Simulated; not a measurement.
# Si4C: from a guess to a relaxed structure

Aim: relax a trial structure of Si4C and see where it ends.

Computed with an electronic-structure code (DFT PBE, scalar-relativistic, plane waves, PAW, unless a step's input says otherwise).

### 1 Starting point

The structure is cubic, space group F-43m (No. 216). The conventional cell has a = 6.790 Å, b = 6.790 Å, c = 6.790 Å, α = 90.00°, β = 90.00°, γ = 90.00°. Si (site symmetry 3m) has 3 Si at 2.03 Å as nearest neighbours. C (site symmetry -43m) has 12 Si at 2.78 Å as nearest neighbours.

As a file:

```
Si C
1.0
     0.00000    3.39488    3.39488
     3.39488    0.00000    3.39488
     3.39488    3.39488    0.00000
Si C
4 1
Cartesian
  2.6780 2.6780 2.6780
  4.1118 4.1118 2.6780
  4.1118 2.6780 4.1118
  2.6780 4.1118 4.1118
  5.0923 5.0923 5.0923
```

A structure generator made this guess: random cell by space group and Wyckoff sites (F-43m, No. 216). The dimensions are guesses.

### 2 A first look at the guess

Input file input.yaml:

```yaml
crystal:
  lattice:
    - [0.0, 3.39487516, 3.39487516]
    - [3.39487516, 0.0, 3.39487516]
    - [3.39487516, 3.39487516, 0.0]
  atoms:
    - { symbol: Si, position: [0.39441637, 0.39441637, 0.39441637] }
    - { symbol: Si, position: [0.39441637, 0.39441637, 0.8167509] }
    - { symbol: Si, position: [0.39441637, 0.8167509, 0.39441637] }
    - { symbol: Si, position: [0.8167509, 0.39441637, 0.39441637] }
    - { symbol: C, position: [0.75, 0.75, 0.75] }
basis:
  ecutwfc: 420
kpoints:
  mp_grid: { grid: [4, 4, 4] }
hamiltonian:
  xc: pbe
scf:
  occupations: { method: gaussian, width: 0.1 }
  lower_state_search: "off"
output:
  forces: true
  stress: true
  eigenvalues: true
```

On the command line:

```sh
$ dft run input.yaml --threads 1 --pin off --max-ram 2560MiB --backend cpu --events-out ev --progress --plain --runs-dir out
```

Output, cut to the lines that bear on the results:

```text
Warning: RAYON_NUM_THREADS=1 ignored (pool sized by the plan → 1); use --threads N
[...]
Pseudopotentials: kind: paw
Pseudopotential: Si, paw, valence charge 4, recommended cutoff 420 eV (normal), Si.paw
Pseudopotential: C, paw, valence charge 4, recommended cutoff 420 eV (normal), C.paw
Functional definition: PBE
[...]
Crystal: 5 atoms, lattice volume = 78.253 Å³
Basis set: ecut = 420 eV, 1471 PW (Γ), exchange–correlation on 72×72×72 points (8 copies of the dense FFT grid, shifted against one another)
Bands: 15, of which v1, the nominal top of the filled ones, is band 10 counted from 1 (9 counted from 0)
Symmetry: 24 space group operations
Space group: F-43m (ITA 216), of the structure as read, at distance tolerance 4.3e-5 Å
k-points: 8 of 64 (time reversal used)
[...]
SCF iter   1: F=—  HF=-2780.942347 eV  |F-HF|=—  |Δ(HF+E_count)|=         —  Δρ=1.02e-2  dr2=1.81e-1  ethr=1.77e-3  ⟨swp⟩=6.8  Hψ=843  notcnv=0
[...]
SCF iter   9: F=-2780.920640 eV  HF=-2780.920640 eV  |F-HF|=2.06e-9  |Δ(HF+E_count)|=   1.63e-7  Δρ=1.39e-6  dr2=3.17e-9  ethr=5.00e-10  ⟨swp⟩=7.2  Hψ=638  notcnv=0
[...]
SCF converged after 9 iterations
Free energy (F): -2780.920640 eV
[...]
E sigma→0 (E₀):  -2780.903453 eV
Entropy (-TS):   -0.034373 eV (-6.875 meV/atom)
Fermi energy:    7.763472 eV
[...]
--- Forces (eV/Å), atoms counted from 1 ---
  atom   1  Si    -7.48959838    -7.48959838    -7.48959838
  atom   2  Si     7.48959838     7.48959838    -7.48959838
  atom   3  Si     7.48959838    -7.48959838     7.48959838
  atom   4  Si    -7.48959838     7.48959838     7.48959838
  atom   5  C     -0.00000000     0.00000000     0.00000000
[...]
--- Stress (GPa, compression-positive) ---
       32.684083       0.000000      -0.000000
        0.000000      32.684083       0.000000
       -0.000000       0.000000      32.684083
  P = ⅓ Tr σ = 32.6841 GPa (326.841 kbar)
--- Band table (eV; the first three rows and the last of 8) ---
  k-point 0: bands = ["-7.7494", "-1.4583", "1.1228", "1.6950", "1.6950", "1.6950", "3.9844", "3.9844", "3.9844", "6.6787", "6.6787", "8.2135", "8.2135", "8.2135", "11.2582"]
[...]
```

Run time: 3 s. Hardware: 1 thread of AMD EPYC (Zen 3), shared host; peak memory 0.33 GiB.

Read-out: pressure 32.7 GPa, largest force 12.97 eV/Å, gap on this mesh none (metal). A guess like this is first relaxed loosely on the coarse mesh.

### 3 Spin check on a coarse mesh

input.yaml, as its differences from that of step 2:

```diff
@@ -10,3 +10,3 @@
     - { symbol: Si, position: [0.8167509, 0.39441637, 0.39441637] }
-    - { symbol: C, position: [0.75, 0.75, 0.75] }
+    - { symbol: C, position: [0.75, 0.75, 0.75], spin: 1.0 }
 basis:
@@ -24 +24,4 @@
   eigenvalues: true
+  populations: true
+magnetization:
+  spin_polarized: true
```

On the command line:

```sh
$ dft run input.yaml --threads 1 --pin off --max-ram 2560MiB --backend cpu --events-out ev --progress --plain --runs-dir out
```

Output, cut to the lines that bear on the results:

```text
[...]
SCF converged after 14 iterations
Magnetization: 0.7083 μB (10.3541 up, 9.6459 down)
Absolute magnetization: 0.7083 μB (∫|ρ↑−ρ↓|, with the PAW one-centre terms)
Spin contamination: 0.0129 ħ² per cell (⟨S²⟩ above its minimum at these occupations)
Per-site moments (μB) at R_I (Å): [(0.022009835868832976, 0.8364102570396936), (0.022009835868832973, 0.8364102570396936), (0.022009835868833, 0.8364102570396936), (0.022009835868832997, 0.8364102570396936), (0.4162340769868593, 1.1484937574346579)]
Free energy (F): -2780.931810 eV
[...]
E sigma→0 (E₀):  -2780.923405 eV
Entropy (-TS):   -0.016808 eV (-3.362 meV/atom)
Fermi energy:    7.750178 eV
[...]
--- Forces (eV/Å), atoms counted from 1 ---
  atom   1  Si    -7.47906129    -7.47906129    -7.47906129
  atom   2  Si     7.47906129     7.47906129    -7.47906129
  atom   3  Si     7.47906129    -7.47906129     7.47906129
  atom   4  Si    -7.47906129     7.47906129     7.47906129
  atom   5  C      0.00000000     0.00000000     0.00000000
[...]
--- Stress (GPa, compression-positive) ---
       32.830187       0.000000      -0.000000
       -0.000000      32.830187       0.000000
       -0.000000       0.000000      32.830187
  P = ⅓ Tr σ = 32.8302 GPa (328.302 kbar)
--- Band table (eV; the first three rows and the last of 16) ---
  k-point 0 ↑: bands = ["-7.7907", "-1.6616", "1.0122", "1.6615", "1.6615", "1.6615", "3.8790", "3.8790", "3.8790", "6.6472", "6.6472", "8.0604", "8.0604", "8.0604", "11.1939", "14.1748"]
[...]
--- Löwdin populations: 5 sites ---
  site symbol       q [e]    m [muB]
     0     Si      3.7526     0.0491
     1     Si      3.7526     0.0491
     2     Si      3.7526     0.0491
     3     Si      3.7526     0.0491
     4      C      4.4633     0.4844
  spilling = 0.026323 (of n_electrons = 20.000000)
```

It took 8.7 s on 1 thread of AMD EPYC (Zen 3), shared host; peak memory 0.35 GiB.

Per atom:

```
atom  moment in the atom's sphere (μB)  Löwdin electrons
 Si1                              0.02              3.75
 Si2                              0.02              3.75
 Si3                              0.02              3.75
 Si4                              0.02              3.75
  C5                              0.42              4.46
```

The Löwdin counts miss 0.53 of the 20 electrons, which the atomic orbitals do not span, so they are no charges.

The same cell is solved with trial moments on C. The largest site moment that stays is 0.42 μB and the cell's total 0.71 μB. 

### 4 A loose first relaxation

input.yaml, as its differences from that of step 3:

```diff
@@ -27 +27,6 @@
   spin_polarized: true
+relax:
+  adjacent_minimum: "off"
+  f_tol: 0.04
+  max_steps: 70
+  cell: { stress_tol: 0.4 }
```

On the command line:

```sh
$ dft run input.yaml --threads 1 --pin off --max-ram 2560MiB --backend cpu --events-out ev --progress --plain --runs-dir out
```

Output:

```text
Warning: RAYON_NUM_THREADS=1 ignored (pool sized by the plan → 1); use --threads N
Engine: dft, x86_64-unknown-linux-gnu
Pseudopotentials: kind: paw
Pseudopotential: Si, paw, valence charge 4, recommended cutoff 420 eV (normal), Si.paw
Pseudopotential: C, paw, valence charge 4, recommended cutoff 420 eV (normal), C.paw
Functional definition: PBE
  parameter kappa = 0.804
  parameter beta = 0.06672455060314922
  exchange = pbe_x(kappa = kappa, mu = beta*pi^2/3)
  correlation = pbe_c(beta = beta)
Crystal: 5 atoms, lattice volume = 78.253 Å³
Basis set: ecut = 420 eV, 1471 PW (Γ), exchange–correlation on 72×72×72 points (8 copies of the dense FFT grid, shifted against one another)
Bands: 16, of which v1, the nominal top of the filled ones, is band 10 counted from 1 (9 counted from 0)
Symmetry: 24 space group operations
Space group: F-43m (ITA 216), of the structure as read, at distance tolerance 4.3e-5 Å
Magnetic group: BNS 216.74 (UNI 1576), of the structure as read, at distance tolerance 4.3e-5 Å
k-points: 8 of 64 (time reversal used)
Non-local potential: Si, projectors of the file, l = 0: 2, l = 1: 2, l = 2: 2
Non-local potential: C, projectors of the file, l = 0: 2, l = 1: 2, l = 2: 1
PAW form: soft (Blöchl's): semilocal exchange-correlation on the pseudo side does not see the compensation charge
PAW one-centre angular grid: Si, 110 points (default); XC on 64 Gauss nodes
PAW one-centre angular grid: C, 110 points (default); XC on 64 Gauss nodes
Initial density: superposition of atomic densities (chi_scale 0.1, normalization cell, long waves kept (reshape's long-wave potential 0.01 eV rms))
Starting moments: Σ|m| = 1 μB on 1 of 5 sites
Initial wavefunctions: pseudopotential atomic-orbital guess
Functional: x = pbe(κ = 0.804, μ = 0.2195149727645171), c = pbe(β = 0.06672455060314922)
SCF iter   1: F=—  HF=-2783.857261 eV  |F-HF|=—  |Δ(HF+E_count)|=         —  Δρ=4.86e-2 (↑4.86e-2 ↓3.63e-2)  dr2=1.19e1  dr2_m=9.34e-2  M=0.572 μB ∫|m|=0.572 μB  β_m=0.30  ethr=3.10e-3  ⟨swp⟩=6.9  Hψ=1799  notcnv=0
preconditioner: auto → Kerker (q_TF=auto, 2.173 Å⁻¹)  [metal: Δε(μ)=0.040 eV  Ē_g=8.820 eV  σ=0.100 eV  W_gap=0.22  n_scr=14 (ndim 8)  ℏωp=18.8 eV  f_vac=0.000  D(μ)=3.33/eV (n_scr^D=26)]
spin=Collinear: Kerker preconditioning applied to the charge; magnetization (m = ρ↑ − ρ↓) channel mixes plain (no charge-response kernel on spin).
SCF iter   2: F=—  HF=-2782.006058 eV  |F-HF|=—  |Δ(HF+E_count)|=    1.85e0  Δρ=2.40e-2 (↑2.40e-2 ↓2.25e-2)  dr2=3.48e0  dr2_m=5.27e-3  M=0.889 μB ∫|m|=0.889 μB  β_m=0.30  ethr=3.10e-3  ⟨swp⟩=3.2  Hψ=614  notcnv=0  defer=16
preconditioner: auto → none  [insulator: Δε(μ)=0.121 eV  Ē_g=8.573 eV  σ=0.100 eV  W_gap=0.56  n_scr=14 (ndim 8)  ℏωp=18.8 eV  f_vac=0.000  D(μ)=4.09/eV (n_scr^D=50)  ε∞_Penn≈5.8]
SCF iter   3: F=—  HF=-2781.083286 eV  |F-HF|=—  |Δ(HF+E_count)|=   9.23e-1  Δρ=1.65e-2 (↑1.65e-2 ↓8.22e-3)  dr2=1.04e0  dr2_m=2.31e-2  M=0.662 μB ∫|m|=0.662 μB  β_m=0.30  ethr=3.10e-3  ⟨swp⟩=3.5  Hψ=558  notcnv=0  defer=17
SCF iter   4: F=—  HF=-2780.924086 eV  |F-HF|=—  |Δ(HF+E_count)|=   1.59e-1  Δρ=3.96e-3 (↑3.16e-3 ↓3.96e-3)  dr2=2.95e-2  dr2_m=3.20e-3  M=0.753 μB ∫|m|=0.753 μB  β_m=1.00  ethr=3.10e-3  ⟨swp⟩=2.2  Hψ=440  notcnv=0  defer=12
SCF iter   5: F=—  HF=-2780.928230 eV  |F-HF|=—  |Δ(HF+E_count)|=   4.14e-3  Δρ=1.89e-3 (↑1.89e-3 ↓1.50e-3)  dr2=3.13e-3  dr2_m=1.43e-3  M=0.723 μB ∫|m|=0.723 μB  β_m=0.30  ethr=1.48e-4  ⟨swp⟩=2.1  Hψ=417  notcnv=0  defer=12
SCF iter   6: F=—  HF=-2780.929843 eV  |F-HF|=—  |Δ(HF+E_count)|=   1.61e-3  Δρ=1.27e-3 (↑1.01e-3 ↓1.27e-3)  dr2=7.04e-4  dr2_m=8.07e-4  M=0.724 μB ∫|m|=0.724 μB  β_m=0.30  ethr=1.56e-5  ⟨swp⟩=2.4  Hψ=354  notcnv=0  defer=12
Mixer restart at iter 6: flushing history
spin-set hold released at iteration 6 (site moments contracting): the magnetisation degrees of freedom join the quasi-Newton model from the next iteration; the mixer history was flushed
SCF iter   7: F=—  HF=-2780.930367 eV  |F-HF|=—  |Δ(HF+E_count)|=   5.23e-4  Δρ=1.31e-3 (↑1.31e-3 ↓8.36e-4)  dr2=5.86e-4  dr2_m=7.72e-4  M=0.719 μB ∫|m|=0.719 μB  β_m=0.48  ethr=3.52e-6  ⟨swp⟩=1.8  Hψ=310  notcnv=0  defer=12
SCF iter   8: F=—  HF=-2780.931065 eV  |F-HF|=—  |Δ(HF+E_count)|=   6.98e-4  Δρ=1.04e-3 (↑2.77e-4 ↓1.04e-3)  dr2=1.20e-3  dr2_m=2.81e-4  M=0.723 μB ∫|m|=0.723 μB  β_m=0.39  ethr=2.93e-6  ⟨swp⟩=2.2  Hψ=367  notcnv=0  defer=12
SCF iter   9: F=—  HF=-2780.931545 eV  |F-HF|=—  |Δ(HF+E_count)|=   4.80e-4  Δρ=5.42e-4 (↑5.42e-4 ↓3.62e-4)  dr2=6.56e-5  dr2_m=1.45e-4  M=0.714 μB ∫|m|=0.714 μB  β_m=0.53  ethr=2.93e-6  ⟨swp⟩=2.2  Hψ=378  notcnv=0  defer=12
SCF iter  10: F=—  HF=-2780.931758 eV  |F-HF|=—  |Δ(HF+E_count)|=   2.13e-4  Δρ=2.33e-4 (↑2.33e-4 ↓1.47e-4)  dr2=2.34e-5  dr2_m=2.36e-5  M=0.711 μB ∫|m|=0.711 μB  β_m=0.63  ethr=3.28e-7  ⟨swp⟩=2.0  Hψ=403  notcnv=0  defer=12
SCF iter  11: F=—  HF=-2780.931807 eV  |F-HF|=—  |Δ(HF+E_count)|=   4.98e-5  Δρ=4.78e-5 (↑4.78e-5 ↓2.38e-5)  dr2=2.28e-6  dr2_m=6.82e-7  M=0.709 μB ∫|m|=0.709 μB  β_m=0.69  ethr=1.17e-7  ⟨swp⟩=2.1  Hψ=395  notcnv=0  defer=12
iter 12 did not close the SCF: its close was put off for a magnetic moment that had not settled (scf_convergence_deferred on its scf_iter line)
SCF iter  12: F=-2780.931810 eV  HF=-2780.931809 eV  |F-HF|=6.31e-8  |Δ(HF+E_count)|=   2.05e-6  Δρ=4.22e-6 (↑4.22e-6 ↓4.00e-6)  dr2=2.55e-8  dr2_m=7.26e-9  M=0.708 μB ∫|m|=0.708 μB  β_m=0.83  ethr=5.00e-10  ⟨swp⟩=8.6  Hψ=1567  notcnv=0
iter 13 did not close the SCF: its close was put off for a magnetic moment that had not settled (scf_convergence_deferred on its scf_iter line)
SCF iter  13: F=-2780.931810 eV  HF=-2780.931810 eV  |F-HF|=1.27e-9  |Δ(HF+E_count)|=   8.08e-8  Δρ=7.37e-7 (↑6.48e-7 ↓7.37e-7)  dr2=2.23e-10  dr2_m=2.94e-10  M=0.708 μB ∫|m|=0.708 μB  β_m=0.92  ethr=1.27e-10  ⟨swp⟩=1.9  Hψ=881  notcnv=0
SCF iter  14: F=-2780.931810 eV  HF=-2780.931810 eV  |F-HF|=3.27e-11  |Δ(HF+E_count)|=   1.78e-9  Δρ=1.49e-7 (↑1.49e-7 ↓1.40e-7)  dr2=1.21e-11  dr2_m=1.36e-11  M=0.708 μB ∫|m|=0.708 μB  ethr=1.12e-12  ⟨swp⟩=1.1  Hψ=874  notcnv=0
SCF 1 converged in 14 iterations: F = -2780.931810 eV  dr2 = 1.21e-11
relax step   1: F+E_penalty+E_count = -2780.93180955 eV  Δ(F+E_penalty+E_count) = +0.000e0 eV  max|allowed force component| = 7.479e0 eV/Å  Δτ_max = 0.0000 Å  P = +32.830 GPa  Ω = 78.253 Å³  (14 SCF iters, dr2 threshold 1.00e-7 eV, accepted)
[... 21 lines left out ...]
relax step   2: F+E_penalty+E_count = -2785.77586184 eV  Δ(F+E_penalty+E_count) = -4.844e0 eV  max|allowed force component| = 1.588e0 eV/Å  Δτ_max = 0.1815 Å  P = +14.033 GPa  Ω = 74.262 Å³  energy of the carried Pulay correction = +1.891e-3 eV  (10 SCF iters, dr2 threshold 5.00e-7 eV, accepted)
[... 17 lines left out ...]
relax step   3: F+E_penalty+E_count = -2786.23770490 eV  Δ(F+E_penalty+E_count) = -4.618e-1 eV  max|allowed force component| = 6.945e-1 eV/Å  Δτ_max = 0.0274 Å  P = +6.494 GPa  Ω = 78.292 Å³  energy of the carried Pulay correction = -1.778e-5 eV  (10 SCF iters, dr2 threshold 5.00e-7 eV, accepted)
[... 17 lines left out ...]
relax step   4: F+E_penalty+E_count = -2786.38937474 eV  Δ(F+E_penalty+E_count) = -1.517e-1 eV  max|allowed force component| = 1.607e-1 eV/Å  Δτ_max = 0.0206 Å  P = +1.225 GPa  Ω = 82.329 Å³  energy of the carried Pulay correction = -1.834e-3 eV  (9 SCF iters, dr2 threshold 5.00e-7 eV, accepted)
[... 17 lines left out ...]
relax step   5: F+E_penalty+E_count = -2786.39738595 eV  Δ(F+E_penalty+E_count) = -8.011e-3 eV  max|allowed force component| = 9.705e-3 eV/Å  Δτ_max = 0.0079 Å  P = +0.010 GPa  Ω = 83.476 Å³  energy of the carried Pulay correction = -2.334e-3 eV  (9 SCF iters, dr2 threshold 5.00e-7 eV, accepted)
[... 10 lines left out ...]
relax step   6: F+E_penalty+E_count = -2786.40051508 eV  Δ(F+E_penalty+E_count) = -3.129e-3 eV  max|allowed force component| = 9.611e-3 eV/Å  Δτ_max = 0.0000 Å  P = +0.062 GPa  Ω = 83.476 Å³  stress off target by 6.19e-2 GPa  SCF on the basis re-selected at this cell (its energy is not comparable with the rows above)  (5 SCF iters)
basis re-selected at this cell: Δ(F+E_penalty+E_count) = -3.129e-3 eV, ΔP = +0.052 GPa vs the last step (what re-selecting the basis moved, of the pressure what is left beyond the Pulay correction that the steps carried, after the strain that the cell walked since its last selection, with what the two solves' SCF thresholds leave and, on support functions, any second-order correction that the steps lacked; it is no measure of the basis error at this ecutwfc). This SCF's stress stands 6.19e-2 GPa from its target on what of the cell is left free (relax.cell.stress_tol is 4.00e-1 GPa) and its largest allowed force component is 9.61e-3 eV/Å (relax.f_tol is 4.00e-2 eV/Å): within both
SCF converged after 5 iterations
Magnetization: 0.0000 μB (10.0000 up, 10.0000 down)
Absolute magnetization: 0.0000 μB (∫|ρ↑−ρ↓|, with the PAW one-centre terms)
Spin contamination: 0.0000 ħ² per cell (⟨S²⟩ above its minimum at these occupations)
Per-site moments (μB) at R_I (Å): [(-2.6213332163453454e-8, 1.0054837848359035), (-2.621333213262355e-8, 1.0054837848359035), (-2.6213332148793736e-8, 1.0054837848359035), (-2.6213332159726473e-8, 1.0054837848359035), (3.085560840043601e-7, 1.187094906038917)]
Free energy (F): -2786.400515 eV
Harris-Foulkes:  -2786.400515 eV  (|F-HF|=1.11e-9)
Internal energy: -2786.396014 eV  (E = F + TS)
E sigma→0 (E₀):  -2786.398265 eV
Entropy (-TS):   -0.004501 eV (-0.900 meV/atom)
Fermi energy:    7.135664 eV
--- Per-component energies (eV) ---
  E_band       = 31.222600
  E_kinetic    = 236.642487
  E_local      = -186.442003  (includes V_loc(G=0)·N_el)
  E_nonlocal   = 131.691968
  E_hartree    = 52.434174
  E_xc         = -266.546527
  E_vxc        = -243.309332  (∫ρ·V_xc dr)
  E_paw        = -2146.491049  (= ΣΔE_a)
  E_vpaw       = -12.228793  (= ΣTr[D̂ρ^β])
  E_aug_tail   = 0.000028  (compensation charges beyond the density's cutoff)
  E_ewald      = -607.685091
  E_smearing   = -0.004501  (= −TS)
  E_closure    = 0.000000  (closes the sum)
  Σ components = -2786.400515   (vs F -2786.400515, Δ=0.00e0)
--- Forces (eV/Å), atoms counted from 1 ---
  atom   1  Si     0.00961096     0.00961096     0.00961096
  atom   2  Si    -0.00961096    -0.00961096     0.00961096
  atom   3  Si    -0.00961096     0.00961096    -0.00961096
  atom   4  Si     0.00961096    -0.00961096    -0.00961096
  atom   5  C      0.00000000     0.00000000    -0.00000000
  max |Σ_I F_I| component: 4.63e-16 eV/Å
--- Stress (GPa, compression-positive) ---
        0.061865      -0.000000      -0.000000
       -0.000000       0.061865      -0.000000
       -0.000000       0.000000       0.061865
  P = ⅓ Tr σ = 0.0619 GPa (0.619 kbar)
--- Band table (eV; the first three rows and the last of 16) ---
  k-point 0 ↑: bands = ["-6.5541", "-1.2644", "0.0402", "2.5276", "2.5276", "2.5276", "2.9786", "2.9786", "2.9786", "6.2048", "6.2048", "6.8841", "6.8841", "6.8841", "10.0454", "14.3667"]
  k-point 1 ↑: bands = ["-6.0900", "-2.2400", "-0.9274", "1.8083", "1.8083", "2.1933", "3.5686", "3.5686", "5.8020", "5.8020", "5.9526", "6.6209", "8.7058", "8.7058", "11.6005", "12.5314"]
  k-point 2 ↑: bands = ["-5.1868", "-3.7979", "-1.2856", "1.5232", "1.5232", "2.5427", "3.3144", "3.3144", "6.2925", "7.2857", "7.2857", "8.9124", "8.9124", "9.0800", "11.0477", "11.1440"]
  k-point 7 ↓: bands = ["-4.0352", "-4.0056", "-3.0011", "-0.1392", "1.8287", "3.0740", "3.7342", "5.7057", "6.8741", "7.3375", "7.6129", "7.7065", "9.0790", "10.2907", "10.3104", "10.6444"]
--- Relaxed structure (5 steps of the walk, 5 accepted, 1 SCFs on fresh bases) ---
  F+E_penalty+E_count = -2786.40051508 eV   max|allowed force component| = 9.611e-3 eV/Å   (the final SCF, on the basis selected at the relaxed cell)
  cell:  # Å, volume = 83.4760 Å³
    - [2.1528105456964912e-33, 3.4687842063448637, 3.4687842063448637]
    - [3.4687842063448637, 1.4490042947617858e-33, 3.4687842063448637]
    - [3.4687842063448637, 3.4687842063448637, 2.8629700402894238e-33]
  atoms:
    - { symbol: Si, position: [0.3742220940610133, 0.3742220940610133, 0.3742220940610133] }
    - { symbol: Si, position: [0.3742220940610133, 0.3742220940610133, 0.87733371781696] }
    - { symbol: Si, position: [0.3742220940610133, 0.87733371781696, 0.37422209406101337] }
    - { symbol: Si, position: [0.87733371781696, 0.3742220940610133, 0.37422209406101337] }
    - { symbol: C, position: [0.75, 0.75, 0.75] }
--- Löwdin populations: 5 sites ---
  site symbol       q [e]    m [muB]
     0     Si      3.7862    -0.0000
     1     Si      3.7862    -0.0000
     2     Si      3.7862    -0.0000
     3     Si      3.7862    -0.0000
     4      C      4.4420     0.0000
  spilling = 0.020664 (of n_electrons = 20.000000)
```

Wall time 35 s (1 thread of AMD EPYC (Zen 3), shared host); peak memory 0.37 GiB.

The steps of the relaxation:

| step | energy from step 1 (eV/cell) | largest force component (eV/Å) | pressure (GPa) | volume (Å³) |
| --- | --- | --- | --- | --- |
| 1 | 0.0000 | 7.4791 | 32.83 | 78.25 |
| 2 | -4.8441 | 1.5879 | 14.03 | 74.26 |
| 3 | -5.3059 | 0.6945 | 6.49 | 78.29 |
| 4 | -5.4576 | 0.1607 | 1.23 | 82.33 |
| 5 | -5.4656 | 0.0097 | 0.01 | 83.48 |
| 6 | -5.4687 | 0.0096 | 0.06 | 83.48 |

Step 1 is the start. Step 6 repeats the geometry before it on a plane-wave basis chosen anew for that cell, so its energy need not be comparable with the rows above.

Lengths and angles in the start's conventional setting:

|  | before | after | change |
| --- | --- | --- | --- |
| a (Å) | 6.790 | 6.938 | +2.2 % |
| b (Å) | 6.790 | 6.938 | +2.2 % |
| c (Å) | 6.790 | 6.938 | +2.2 % |
| volume (Å³/atom) | 15.65 | 16.70 | +6.7 % |
| shortest distance (Å) | 2.028 | 2.438 | +20.2 % |
| space group (0.01 Å) | F-43m | F-43m | same |

The run keeps the 24 symmetry operations of the start, so it could not have lowered the symmetry.

By site:

```
atom  Löwdin electrons
 Si1              3.79
 Si2              3.79
 Si3              3.79
 Si4              3.79
  C5              4.44
```

The Löwdin counts miss 0.41 of the 20 electrons, which the atomic orbitals do not span, so they are no charges.

[end of part 1 of 2]
